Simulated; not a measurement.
**H6NSbSi: geometry optimisation, by script**

The task is a geometry optimisation, for H6NSbSi.

Computed with an electronic-structure code through its Python package. Level of theory: PBE0/def2-SVP.

### 1 The structure

Bond lengths: N1–Sb2 2.068 Å, Sb2–Si3 2.523 Å, N1–H4 1.006 Å, N1–H5 1.079 Å, Sb2–H6 1.770 Å, Si3–H7 1.489 Å, Si3–H8 1.399 Å, Si3–H9 1.534 Å. Angles: N1–Sb2–Si3 91.0°, N1–Sb2–H6 93.9°, Si3–Sb2–H6 91.9°, Sb2–N1–H4 108.3°, Sb2–N1–H5 107.7°, H4–N1–H5 111.2°, Sb2–Si3–H7 108.2°, Sb2–Si3–H8 109.5°, Sb2–Si3–H9 108.4°, H7–Si3–H8 112.3°, H7–Si3–H9 107.9°, H8–Si3–H9 110.5°.

No structure file is read: the coordinates are typed or built in the script.

### 2 The code

opt.py reads:

```python
'''Minimum-energy structure of H6NSbSi.'''

import itertools

import dft as az
from ase.data import atomic_numbers, covalent_radii
import numpy as np
import pandas as pd

h6nsbsi = (
    az.Crystal.molecule()
    .atom('N', (0.0521, 0.499, -1.8831))
    .atom('Sb', (1.0993, 1.0948, -0.202))
    .atom('Si', (0.0268, -0.7317, 1.1689))
    .atom('H', (0.3942, -0.4045, -2.1644))
    .atom('H', (-0.9935, 0.4558, -1.6191))
    .atom('H', (-0.1292, 2.269, 0.2939))
    .atom('H', (0.6441, -2.029, 0.7788))
    .atom('H', (-1.3567, -0.7192, 0.9624))
    .atom('H', (0.3512, -0.4806, 2.6475))
)

job = (
    h6nsbsi.calculation()
    .basis(gaussian='def2-SVP')
    .functional('pbe0')
)
symbols = [site.symbol for site in h6nsbsi.cartesian_sites]
start = np.array([site.position_ang for site in h6nsbsi.cartesian_sites], dtype=float)
def progress(event):
    if event['event'] == 'relax_step':
        row = event['data']
        print(f'step {row["step"]:3d}  E = {row["lagrangian_ev"]:.6f} eV  largest force component {row["allowed_force_max_ev_ang"]:.4f} eV/A')


report = job.relax(force_tolerance=0.005, max_steps=100).session().plan().execute(on_event=progress).report
end = np.array(report['positions_ang'])

for key in ('converged', 'free_energy_ev', 'reference_energy_ev', 'n_frozen', 'n_occupied', 'n_virtual'):
    print(f'{key:22s} {report[key]}')

# pairs closer than 1.2 times the sum of covalent radii, before or after
radius = [covalent_radii[atomic_numbers[s]] for s in symbols]
span = lambda where, i, j: np.linalg.norm(where[i] - where[j])
bonded = [(i, j) for i, j in itertools.combinations(range(len(symbols)), 2) if min(span(start, i, j), span(end, i, j)) < 1.2 * (radius[i] + radius[j])]
print('pair        before    after (A)')
for i, j in bonded:
    print(f'{symbols[i]}{i}-{symbols[j]}{j}'.ljust(10), f'{span(start, i, j):8.4f} {span(end, i, j):8.4f}')

charges = report['charge_distribution']
table = pd.DataFrame({'atom': symbols, 'mulliken': charges['mulliken_charges_e'], 'lowdin': charges['lowdin_charges_e']})
print(table.round(3).to_string())
print('dipole (e A):', np.round(charges['dipole_moment_e_ang'], 4) + 0.0)
with open('h6nsbsi_opt.xyz', 'w') as handle:
    handle.write(f'{len(symbols)}\nrelaxed H6NSbSi\n')
    handle.writelines(f'{s:2s} {x:11.6f} {y:11.6f} {z:11.6f}\n' for s, (x, y, z) in zip(symbols, end))
```

### 3 Running it

On the command line:

```
$ python opt.py
```

The program printed:

```text
step   1  E = -15993.513245 eV  largest force component 2.2741 eV/A
step   2  E = -15993.773092 eV  largest force component 0.8491 eV/A
step   3  E = -15993.814830 eV  largest force component 0.6409 eV/A
step   4  E = -15993.830745 eV  largest force component 0.1744 eV/A
step   5  E = -15993.831738 eV  largest force component 0.2137 eV/A
step   6  E = -15993.836356 eV  largest force component 0.0148 eV/A
step   7  E = -15993.836433 eV  largest force component 0.0066 eV/A
step   8  E = -15993.836455 eV  largest force component 0.0017 eV/A
step   9  E = -15993.836461 eV  largest force component 0.0025 eV/A
converged              True
free_energy_ev         -15993.836488439161
reference_energy_ev    -15993.836488439161
n_frozen               0
n_occupied             [25, 25]
n_virtual              [63, 63]
pair        before    after (A)
N0-Sb1       2.0683   2.0689
N0-H3        1.0062   1.0192
N0-H4        1.0793   1.0192
Sb1-Si2      2.5230   2.5978
Sb1-H5       1.7703   1.7180
Si2-H6       1.4887   1.4973
Si2-H7       1.3989   1.4977
Si2-H8       1.5345   1.4971
  atom  mulliken  lowdin
0    N    -0.465  -0.079
1   Sb     0.308   0.242
2   Si     0.101   0.140
3    H     0.132  -0.010
4    H     0.140  -0.010
5    H    -0.063  -0.076
6    H    -0.051  -0.070
7    H    -0.052  -0.070
8    H    -0.050  -0.067
dipole (e A): [ 0.0341 -0.195  -0.0088]
```

Wall time 43 s (1 thread of Arm Neoverse V1, shared host); peak memory 0.3 GiB.

h6nsbsi_opt.xyz, as written:

```xyz
9
relaxed H6NSbSi
N    -0.035712    0.616593   -1.950088
Sb    1.097782    1.028587   -0.269083
Si    0.036945   -0.739550    1.311050
H     0.454113   -0.050796   -2.544561
H    -0.946951    0.215491   -1.732158
H     0.001635    2.217824    0.310401
H     0.598619   -2.088433    0.984207
H    -1.447725   -0.802120    1.123889
H     0.329594   -0.443996    2.749243
```

### 4 What the engine kept of the run

The report of the run holds:

```tsv
item	value
SCF cycles in all	86
orbitals	88
total energy (eV)	-15993.83649
```

### 5 Path of the relaxation

Step by step:

| step | E - E(step 1) (eV) | largest force component (eV/Å) |
| --- | --- | --- |
| 1 | 0.0000 | 2.2741 |
| 2 | -0.2598 | 0.8491 |
| 3 | -0.3016 | 0.6409 |
| 4 | -0.3175 | 0.1744 |
| 5 | -0.3185 | 0.2137 |
| 6 | -0.3231 | 0.0148 |
| 7 | -0.3232 | 0.0066 |
| 8 | -0.3232 | 0.0017 |
| 9 | -0.3232 | 0.0025 |

Step 1 is the start.

Before: Bond lengths: N1–Sb2 2.068 Å, Sb2–Si3 2.523 Å, N1–H4 1.006 Å, N1–H5 1.079 Å, Sb2–H6 1.770 Å, Si3–H7 1.489 Å, Si3–H8 1.399 Å, Si3–H9 1.534 Å. Angles: N1–Sb2–Si3 91.0°, N1–Sb2–H6 93.9°, Si3–Sb2–H6 91.9°, Sb2–N1–H4 108.3°, Sb2–N1–H5 107.7°, H4–N1–H5 111.2°, Sb2–Si3–H7 108.2°, Sb2–Si3–H8 109.5°, Sb2–Si3–H9 108.4°, H7–Si3–H8 112.3°, H7–Si3–H9 107.9°, H8–Si3–H9 110.5°.

After: Bond lengths: N1–Sb2 2.069 Å, Sb2–Si3 2.598 Å, N1–H4 1.019 Å, N1–H5 1.019 Å, Sb2–H6 1.718 Å, Si3–H7 1.497 Å, Si3–H8 1.498 Å, Si3–H9 1.497 Å. Angles: N1–Sb2–Si3 97.8°, N1–Sb2–H6 93.6°, Si3–Sb2–H6 90.3°, Sb2–N1–H4 109.9°, Sb2–N1–H5 113.2°, H4–N1–H5 107.3°, Sb2–Si3–H7 109.1°, Sb2–Si3–H8 110.9°, Sb2–Si3–H9 111.7°, H7–Si3–H8 107.9°, H7–Si3–H9 108.3°, H8–Si3–H9 108.8°.

### 6 What came out

| quantity | value |
| --- | --- |
| total energy | -15993.8365 eV |
| dipole moment | 0.95 D |
| moves of the relaxation | 8 |
| energy gained | 0.323 eV |
| last largest force component | 0.0025 eV/Å |

The relaxation took 8 moves; the largest shift is 0.523 Å, of atom 4 (H). Reading the output:
- The end point is the stationary point reached from this start; no frequency run checks that it is a minimum, and the basis set is modest.
- def2 sets replace the cores of elements past krypton by effective core potentials.
- The Löwdin charges here are taken after orthogonalising the functions within each atom; they differ from plain Löwdin charges, and their signs can be unphysical.
